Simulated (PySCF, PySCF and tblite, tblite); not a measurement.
# C₄H₁₀BN: a path driven as rotation about a bond, and NMR exchange, part 2 of 2

PySCF and tblite. Atoms count from 0. Earlier steps stand in the parts before.

## 7. Shieldings, start: PBE0/pcSseg-1 in benzene

The job: settings as JSON, then the geometry in Å.

```
{"job": {"kind": "nmr", "xc": "PBE0", "basis": "pcSseg-1", "solvent": "benzene", "pop": false}, "charge": 0, "multiplicity": 1}
C      2.879890     0.376410    -0.645872
C      1.610345     0.626547    -0.340653
B      0.590500    -0.492285     0.037104
N     -0.736361    -0.248512     0.357139
C     -1.383137     1.042069     0.396348
C     -1.665521    -1.299512     0.704190
H      3.268884    -0.629495    -0.645476
H      3.587372     1.149954    -0.908190
H      1.309964     1.670149    -0.367744
H      0.956314    -1.608799     0.054182
H     -2.221801     1.071373    -0.307959
H     -0.684161     1.829765     0.136149
H     -1.777792     1.241644     1.398646
H     -1.168164    -2.264527     0.671233
H     -2.064653    -1.142560     1.712050
H     -2.509275    -1.313277     0.005850
```

Standard output:

```text
coarse grid: 12696 points
cycle   1  E = -237.6567122525  dE =  5.149e-01  |g| = 3.662e-01  |ddm| = 3.302e+00
cycle   2  E = -237.6617964335  dE = -5.084e-03  |g| = 3.511e-01  |ddm| = 6.888e-01
cycle   3  E = -237.6956522211  dE = -3.386e-02  |g| = 6.386e-02  |ddm| = 3.678e-01
cycle   4  E = -237.6964592804  dE = -8.071e-04  |g| = 2.940e-02  |ddm| = 6.025e-02
cycle   5  E = -237.6966696709  dE = -2.104e-04  |g| = 5.761e-03  |ddm| = 2.244e-02
cycle   6  E = -237.6966778432  dE = -8.172e-06  |g| = 1.528e-03  |ddm| = 5.761e-03
final grid: 120752 points
cycle   7  E = -237.7294976729  dE = -3.674e-05  |g| = 7.853e-03  |ddm| = 2.563e-02
cycle   8  E = -237.7294972182  dE =  4.548e-07  |g| = 8.063e-03  |ddm| = 1.265e-02
cycle   9  E = -237.7295139249  dE = -1.671e-05  |g| = 6.002e-04  |ddm| = 6.240e-03
cycle  10  E = -237.7295139975  dE = -7.266e-08  |g| = 2.768e-04  |ddm| = 5.810e-04
cycle  11  E = -237.7295140135  dE = -1.599e-08  |g| = 6.763e-05  |ddm| = 2.083e-04
cycle  12  E = -237.7295140147  dE = -1.149e-09  |g| = 1.113e-05  |ddm| = 7.146e-05
cycle  13  E = -237.7295140147  dE = -2.780e-11  |g| = 3.011e-06  |ddm| = 1.182e-05
converged SCF energy = -237.7295140147

GIAO shielding tensors (ppm)
atom      isotropic    diamagn.    paramagn.     s11        s22        s33       span
  0 C       39.819     253.432    -213.613    -84.929     42.944    161.444    246.373
  1 C       40.491     260.638    -220.147    -84.508     27.069    178.914    263.422
  2 B       65.892     197.406    -131.515     35.411     64.346     97.918     62.507
  3 N      134.707     324.233    -189.526     14.852    167.356    221.914    207.062
  4 C      146.111     247.535    -101.424    123.368    131.925    183.039     59.671
  5 C      138.446     244.640    -106.194    109.173    121.652    184.514     75.341
  6 H       25.427      31.393      -5.965     21.911     25.161     29.209      7.299
  7 H       25.221      29.067      -3.846     22.083     24.917     28.664      6.581
  8 H       24.868      33.898      -9.030     20.488     24.156     29.958      9.470
  9 H       27.069      34.378      -7.309     25.452     25.676     30.078      4.626
 10 H       28.986      30.045      -1.059     25.397     26.710     34.851      9.455
 11 H       27.773      31.939      -4.166     22.655     28.050     32.614      9.959
 12 H       28.987      29.761      -0.773     25.398     26.713     34.852      9.454
 13 H       28.216      29.720      -1.504     24.289     27.303     33.056      8.767
 14 H       28.706      28.558       0.148     25.308     26.410     34.401      9.094
 15 H       28.706      28.815      -0.108     25.308     26.410     34.401      9.093
```

Wall time 15 s (1 thread of Arm Neoverse V1, shared host); peak memory 0.79 GiB.

This run: HOMO -6.93 eV, LUMO -0.58 eV; dipole 2.03 D.

## 8. Shieldings: PBE0/pcSseg-1 in benzene

The job: settings as JSON, then the geometry in Å.

```
{"job": {"kind": "nmr", "xc": "PBE0", "basis": "pcSseg-1", "solvent": "benzene", "pop": false}, "charge": 0, "multiplicity": 1}
C      2.790177     0.252824    -0.343769
C      1.506200     0.254881     0.015622
B      0.380067    -0.415098    -0.810680
N     -1.006018    -0.349418    -0.314876
C     -1.565713    -1.641209     0.031329
C     -1.899395     0.404371    -1.172502
H      3.115910    -0.228921    -1.252652
H      3.566646     0.723836     0.241364
H      1.245597     0.756841     0.940801
H      0.632485    -0.970648    -1.824651
H     -2.520290    -1.491668     0.541431
H     -0.884970    -2.155254     0.708265
H     -1.738708    -2.287539    -0.845430
H     -1.461853     1.381235    -1.372973
H     -2.096661    -0.093178    -2.136819
H     -2.852769     0.546546    -0.658063
```

Standard output:

```text
coarse grid: 12696 points
cycle   1  E = -237.6070637156  dE =  4.621e-01  |g| = 3.918e-01  |ddm| = 3.332e+00
cycle   2  E = -237.5956904180  dE =  1.137e-02  |g| = 4.600e-01  |ddm| = 1.091e+00
cycle   3  E = -237.6479041087  dE = -5.221e-02  |g| = 7.579e-02  |ddm| = 6.607e-01
cycle   4  E = -237.6490199995  dE = -1.116e-03  |g| = 2.921e-02  |ddm| = 7.770e-02
cycle   5  E = -237.6492255697  dE = -2.056e-04  |g| = 7.199e-03  |ddm| = 2.461e-02
cycle   6  E = -237.6492374291  dE = -1.186e-05  |g| = 2.866e-03  |ddm| = 7.738e-03
cycle   7  E = -237.6492392750  dE = -1.846e-06  |g| = 4.171e-04  |ddm| = 2.322e-03
final grid: 120752 points
cycle   8  E = -237.6816401800  dE = -3.311e-05  |g| = 8.360e-03  |ddm| = 2.542e-02
cycle   9  E = -237.6816365106  dE =  3.669e-06  |g| = 9.340e-03  |ddm| = 1.883e-02
cycle  10  E = -237.6816582636  dE = -2.175e-05  |g| = 8.789e-04  |ddm| = 1.021e-02
cycle  11  E = -237.6816584202  dE = -1.567e-07  |g| = 1.879e-04  |ddm| = 9.376e-04
cycle  12  E = -237.6816584269  dE = -6.696e-09  |g| = 5.280e-05  |ddm| = 2.057e-04
cycle  13  E = -237.6816584276  dE = -7.041e-10  |g| = 1.516e-05  |ddm| = 7.700e-05
converged SCF energy = -237.6816584276

GIAO shielding tensors (ppm)
atom      isotropic    diamagn.    paramagn.     s11        s22        s33       span
  0 C       20.734     253.766    -233.032   -115.098     13.862    163.438    278.536
  1 C       32.219     259.099    -226.879    -88.918     19.180    166.396    255.314
  2 B       33.771     194.669    -160.898      0.386      6.858     94.068     93.682
  3 N      223.953     324.176    -100.222    177.248    228.644    265.969     88.721
  4 C      147.731     245.867     -98.136    117.767    139.711    185.713     67.946
  5 C      147.730     245.866     -98.136    117.767    139.712    185.711     67.944
  6 H       24.561      30.523      -5.962     20.120     25.053     28.509      8.389
  7 H       24.204      29.100      -4.896     20.392     24.679     27.542      7.150
  8 H       24.767      34.246      -9.479     20.217     24.675     29.410      9.193
  9 H       25.740      32.608      -6.868     22.309     27.025     27.887      5.579
 10 H       29.080      29.612      -0.532     24.985     27.159     35.096     10.111
 11 H       29.297      30.615      -1.317     24.651     27.312     35.930     11.279
 12 H       29.621      28.901       0.720     25.880     27.305     35.678      9.797
 13 H       29.297      30.615      -1.317     24.651     27.312     35.930     11.279
 14 H       29.621      28.901       0.720     25.880     27.305     35.678      9.797
 15 H       29.080      29.612      -0.532     24.986     27.159     35.097     10.111
```

Run time: 15 s. Hardware: 1 thread of Arm Neoverse V1, shared host; peak memory 0.81 GiB.

Key values: HOMO -5.85 eV, LUMO -1.77 eV; dipole 0.49 D.

## 9. Single-point energy, saddle of leg 1: PBE0/pcSseg-1 in benzene

The job: settings as JSON, then the geometry in Å.

```
{"job": {"kind": "sp", "xc": "PBE0", "basis": "pcSseg-1", "solvent": "benzene", "pop": false}, "charge": 0, "multiplicity": 1}
C      2.805762     0.255734    -0.343190
C      1.527872     0.269801     0.035022
B      0.383624    -0.397318    -0.781400
N     -1.018232    -0.360938    -0.331061
C     -1.616135     0.958988    -0.310986
C     -1.282172    -1.088609     0.894061
H      3.111188    -0.231491    -1.255824
H      3.596028     0.721093     0.228486
H      1.295961     0.779599     0.965625
H      0.630976    -0.950042    -1.789146
H     -2.697109     0.858578    -0.184669
H     -1.421042     1.453419    -1.261339
H     -1.233947     1.600840     0.500148
H     -0.844339    -2.082834     0.819765
H     -0.875656    -0.595592     1.792762
H     -2.362780    -1.191228     1.021747
```

Standard output:

```text
coarse grid: 12696 points
cycle   1  E = -237.6041112244  dE =  4.644e-01  |g| = 3.917e-01  |ddm| = 3.366e+00
cycle   2  E = -237.5956211394  dE =  8.490e-03  |g| = 4.488e-01  |ddm| = 9.917e-01
cycle   3  E = -237.6449052055  dE = -4.928e-02  |g| = 7.291e-02  |ddm| = 5.867e-01
cycle   4  E = -237.6459085547  dE = -1.003e-03  |g| = 2.852e-02  |ddm| = 7.407e-02
cycle   5  E = -237.6461037268  dE = -1.952e-04  |g| = 7.468e-03  |ddm| = 2.578e-02
cycle   6  E = -237.6461167781  dE = -1.305e-05  |g| = 2.863e-03  |ddm| = 7.456e-03
cycle   7  E = -237.6461186201  dE = -1.842e-06  |g| = 3.937e-04  |ddm| = 2.507e-03
final grid: 120752 points
cycle   8  E = -237.6788935658  dE = -3.554e-05  |g| = 8.285e-03  |ddm| = 2.722e-02
cycle   9  E = -237.6788902476  dE =  3.318e-06  |g| = 9.198e-03  |ddm| = 1.678e-02
cycle  10  E = -237.6789114020  dE = -2.115e-05  |g| = 8.006e-04  |ddm| = 8.975e-03
cycle  11  E = -237.6789115309  dE = -1.289e-07  |g| = 2.124e-04  |ddm| = 8.852e-04
cycle  12  E = -237.6789115396  dE = -8.723e-09  |g| = 5.769e-05  |ddm| = 2.395e-04
cycle  13  E = -237.6789115404  dE = -8.413e-10  |g| = 1.897e-05  |ddm| = 8.118e-05
converged SCF energy = -237.6789115404
```

Run time: 7.3 s. Hardware: 1 thread of Arm Neoverse V1, shared host; peak memory 0.61 GiB.

This run: HOMO -5.75 eV, LUMO -1.76 eV; dipole 1.59 D.

## 10. Kinetics and line shapes

The job: settings as JSON, then the geometry in Å.

```
{"job": {"smiles": "C=CBN(C)C", "charge": 0, "mult": 1, "motion": "rotation", "what": "aminoborane", "atoms": [2, 3], "drives": [{"terms": [["t", [1, 2, 3, 4], 0.25], ["t", [1, 2, 3, 5], 0.25], ["t", [9, 2, 3, 4], 0.25], ["t", [9, 2, 3, 5], 0.25]], "by": 180, "n": 12}], "flip": [2, 3], "study": "path", "level": {"kind": "nmr", "xc": "PBE0", "basis": "pcSseg-1", "solvent": "benzene"}, "fields": [250, 600, 900], "first": 2, "seed": 776, "kind": "path"}, "charge": 0, "multiplicity": 1}
C      2.879890     0.376410    -0.645872
C      1.610345     0.626547    -0.340653
B      0.590500    -0.492285     0.037104
N     -0.736361    -0.248512     0.357139
C     -1.383137     1.042069     0.396348
C     -1.665521    -1.299512     0.704190
H      3.268884    -0.629495    -0.645476
H      3.587372     1.149954    -0.908190
H      1.309964     1.670149    -0.367744
H      0.956314    -1.608799     0.054182
H     -2.221801     1.071373    -0.307959
H     -0.684161     1.829765     0.136149
H     -1.777792     1.241644     1.398646
H     -1.168164    -2.264527     0.671233
H     -2.064653    -1.142560     1.712050
H     -2.509275    -1.313277     0.005850
```

Standard output:

```text
stationary points (kcal/mol above the start)
  n  kind          group   xTB      DFT    lowest mode
  0  minimum      Cs       0.00     0.00      37.1
  1  saddle       Cs      27.14    31.56    -372.3
  2  saddle       Cs      26.75    30.09    -369.4
  3  minimum      C1       0.00     0.00      37.1

GFN2-xTB energies: T/K, barrier G, reaction G (kcal/mol), k forward, k back (1/s)
 150.00    24.90    -0.00   3.91e-24   1.94e-24
 200.00    24.93    -0.00   6.17e-15   3.06e-15
 250.00    24.96    -0.00   2.16e-09   1.08e-09
 298.15    24.99    -0.00   8.54e-06   4.25e-06
 350.00    25.03    -0.00    0.00509    0.00253
 400.00    25.07    -0.00      0.511      0.254
 500.00    25.17    -0.00        333        166

PBE0/pcSseg-1 + D3(BJ), IEF-PCM benzene energies: T/K, barrier G, reaction G (kcal/mol), k forward, k back (1/s)
 150.00    28.25    -0.00   4.33e-29   2.14e-29
 200.00    28.28    -0.00   1.06e-18   5.26e-19
 250.00    28.31    -0.00   1.94e-12   9.62e-13
 298.15    28.34    -0.00   2.24e-08   1.11e-08
 350.00    28.38    -0.01   3.07e-05   1.52e-05
 400.00    28.42    -0.01    0.00563     0.0028
 500.00    28.51    -0.01       8.63       4.29
```

Barriers by level (kcal/mol; entropies in cal/(mol K)). Zero-point and thermal terms come from xTB in every row. ΔG‡ leaves symmetry out; the rate counts equivalent paths (a factor of 2) and all 2 saddles; effective ΔG‡, where given, is the barrier that would give that rate by Eyring's equation alone:

| level | ΔE‡ | with zero-point | ΔH‡ | ΔS‡ | ΔG‡ (298 K) | ΔE of reaction | k at 298 K (1/s) | effective ΔG‡ |
| --- | --- | --- | --- | --- | --- | --- | --- | --- |
| GFN2-xTB | 26.75 | 24.83 | 24.71 | -1.0 | 24.99 | 0.00 | 8.5e-06 | 24.37 |
| PBE0/pcSseg-1 + D3(BJ), IEF-PCM benzene | 30.09 | 28.18 | 28.05 | -1.0 | 28.34 | 0.00 | 2.2e-08 | 27.89 |

Sites that the driver pairs across this motion, and where their lines would merge (no couplings; faster rotations or exchange between molecules can average them sooner):

| nucleus | sites: shielding (ppm) | proton frequency (MHz) | spread (Hz) | coalescence (K) | lines at 298 K |
| --- | --- | --- | --- | --- | --- |
| ¹³C | C4: 146.1; C5: 138.4 | 250 | 482 | 598 | 2 |
| ¹³C | C4: 146.1; C5: 138.4 | 600 | 1156 | 620 | 2 |
| ¹³C | C4: 146.1; C5: 138.4 | 900 | 1735 | 630 | 2 |
| ¹H | H10, H11, H12: 28.58; H13, H14, H15: 28.54 | 250 | 10 | 515 | 2 |
| ¹H | H10, H11, H12: 28.58; H13, H14, H15: 28.54 | 600 | 24 | 532 | 2 |
| ¹H | H10, H11, H12: 28.58; H13, H14, H15: 28.54 | 900 | 35 | 540 | 2 |

## 11. Results

The summary covers parts 1 to 2.

```
                                         quantity                               value
barrier (PBE0/pcSseg-1 + D3(BJ), IEF-PCM benzene)  ΔE‡ 30.1, ΔG‡(298 K) 28.3 kcal/mol
                               barrier (GFN2-xTB)                   ΔE‡ 26.8 kcal/mol
                                    rate at 298 K                         2.2e-08 s⁻¹
                                  end of the path   the start, renumbered or mirrored
                            coalescence of ¹³C C4                    630 K at 900 MHz
```

In words: DFT puts the top 30.1 kcal/mol above the start (xTB: 26.8); the rate from the DFT barrier is 2.2e-08 s⁻¹ at 298 K. An error of 1.4 kcal/mol changes that rate tenfold. The ¹³C lines of C4 and its partners, 1735 Hz apart at 900 MHz, merge at 630 K, so by this path alone the exchange at 298 K is slow for them; other paths were not followed.
